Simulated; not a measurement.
**CH3NSe2: energies of removing a hydrogen in Python**

Aim: energies of removing a hydrogen, for CH3NSe2, run from a script. SMILES: NC1[Se][Se]1.

Program: an electronic-structure code through its Python package. Level of theory: r2SCAN0/def2-SVPD. These are calculated values, not measurements.

## 1. The system

Bond lengths: N1–C2 1.387 Å, C2–Se3 1.916 Å, C2–Se4 1.874 Å, Se3–Se4 2.440 Å, N1–H5 1.079 Å, N1–H6 1.067 Å, C2–H7 1.142 Å. Angles: N1–C2–Se3 111.3°, N1–C2–Se4 113.8°, N1–C2–H7 115.7°, Se3–C2–Se4 80.1°, Se3–C2–H7 116.8°, Se4–C2–H7 114.2°, C2–N1–H5 110.1°, C2–N1–H6 111.7°, H5–N1–H6 103.9°, C2–Se3–Se4 49.2°, C2–Se4–Se3 50.7°.

The script holds or builds the structure itself.

## 2. The code

The input, ch3nse2.py:

```python
'''Cost of removing each kind of hydrogen from CH3NSe2, fragments frozen.'''

import dft as az


def total_energy(molecule, charge=0, unpaired=0):
    calc = molecule.calculation().basis(gaussian='def2-SVPD').functional('R2SCAN0')
    if charge:
        calc = calc.charge(charge)
    if unpaired:
        calc = calc.spin('collinear', total=unpaired)
    return calc.run().report['free_energy_ev']

def without(molecule, index):
    rest = az.Crystal.molecule()
    for i, site in enumerate(molecule.cartesian_sites):
        if i != index:
            rest = rest.atom(site.symbol, site.position_ang)
    return rest

geometry_ang = [
    ('N', (-0.6588, 0.6838, -0.0369)),
    ('C', (0.3556, -0.2585, 0.0395)),
    ('Se', (0.2801, -1.4836, -1.4322)),
    ('Se', (-0.1326, -1.8229, 0.9485)),
    ('H', (-0.4057, 1.442, -0.7619)),
    ('H', (-0.7632, 1.2268, 0.8756)),
    ('H', (1.3858, 0.1443, 0.3218)),
]
ch3nse2 = az.Crystal.molecule()
for symbol, xyz in geometry_ang:
    ch3nse2 = ch3nse2.atom(symbol, xyz)

whole = total_energy(ch3nse2, 0)
hydrogen = total_energy(az.Crystal.molecule().atom('H', (0, 0, 0)), 0, 1)
print(f'E(molecule) = {whole:.5f} eV, E(H) = {hydrogen:.5f} eV')
for index in [5, 6]:
    radical = total_energy(without(ch3nse2, index), 0, 1)
    print(f'H{index}: homolysis {23.060548 * (radical + hydrogen - whole):.1f} kcal/mol')
    anion = total_energy(without(ch3nse2, index), -1)
    print(f'H{index}: loss of a proton {23.060548 * (anion - whole):.1f} kcal/mol')
```

## 3. The calls as engine input

The package turns the script's settings into the engine's input (first run):

```yaml
crystal:
  periodic: [false, false, false]
  atoms:
    - { symbol: "N", position_ang: [-0.6588, 0.6838, -0.0369] }
    - { symbol: C, position_ang: [0.3556, -0.2585, 0.0395] }
    - { symbol: Se, position_ang: [0.2801, -1.4836, -1.4322] }
    - { symbol: Se, position_ang: [-0.1326, -1.8229, 0.9485] }
    - { symbol: H, position_ang: [-0.4057, 1.442, -0.7619] }
    - { symbol: H, position_ang: [-0.7632, 1.2268, 0.8756] }
    - { symbol: H, position_ang: [1.3858, 0.1443, 0.3218] }
basis:
  gaussian:
    orbitals: def2-SVPD
hamiltonian:
  xc: r2scan0
```

## 4. Running it

Run with:

```sh
$ python ch3nse2.py
```

What it wrote:

```text
E(molecule) = -133253.94610 eV, E(H) = -13.58464 eV
H5: homolysis 98.2 kcal/mol
H5: loss of a proton 380.6 kcal/mol
H6: homolysis 96.3 kcal/mol
H6: loss of a proton 395.9 kcal/mol
```

Wall time 2.5 min (1 thread of Arm Neoverse V1, shared host); peak memory 0.63 GiB.

## 5. Inputs of later runs

The engine's inputs for some of the other runs:

Run 3, against run 1:

```diff
@@ -9 +8,0 @@
-    - { symbol: H, position_ang: [-0.7632, 1.2268, 0.8756] }
@@ -15,0 +15,3 @@
+magnetization:
+  spin_polarized: true
+  initial_magnetization: 1.0
```

Run 4, against run 1:

```diff
@@ -9 +8,0 @@
-    - { symbol: H, position_ang: [-0.7632, 1.2268, 0.8756] }
@@ -15,0 +15 @@
+total_charge: -1.0
```

Run 6, against run 1:

```diff
@@ -10 +9,0 @@
-    - { symbol: H, position_ang: [1.3858, 0.1443, 0.3218] }
@@ -15,0 +15 @@
+total_charge: -1.0
```

## 6. What the script built

Run 6 starts from these 6 atoms:

```xyz
6

N    -0.659    0.684   -0.037
C     0.356   -0.259    0.040
Se    0.280   -1.484   -1.432
Se   -0.133   -1.823    0.949
H    -0.406    1.442   -0.762
H    -0.763    1.227    0.876
```

## 7. The runs side by side

From the records of these 6 runs:

```
run              system  unpaired or total moment   energy (eV)  <S²>  SCF cycles  CPU time (s)
  1             CH3NSe2                   not set  -133253.9461  0.00          17            14
  2                   H                         1      -13.5846  0.75           7          0.29
  3             CH2NSe2                         1  -133236.1032  0.77          41            41
  4  CH2NSe2, charge -1                   not set  -133237.4424  0.00          29            19
  5             CH2NSe2                         1  -133236.1840  0.77          47            46
  6  CH2NSe2, charge -1                   not set  -133236.7778  0.00          50            32
```

Totals carry meaning only in balanced differences at one level of theory.

## 8. Outcome

| quantity | value |
| --- | --- |
| weakest bond to hydrogen among those tried (homolysis) | H6 (counted from 0), 96.3 kcal/mol |
| easiest loss of a proton among those tried | H5, 380.6 kcal/mol |
| runs compared | 6 |

In words: The fragments aren't relaxed and zero-point energy is left out, so these aren't bond dissociation enthalpies. Losing a bare proton in the gas phase costs far more than homolysis, as charges must be parted. All 6 runs converged, in 7 to 50 cycles. Notes:
- The geometry is a force-field or estimated start, not a minimum of this method, and the basis set is short of its limit. All parts are taken at fixed geometry, without zero-point energy.
- The spin-orbit lowering of heavy atoms is left out.
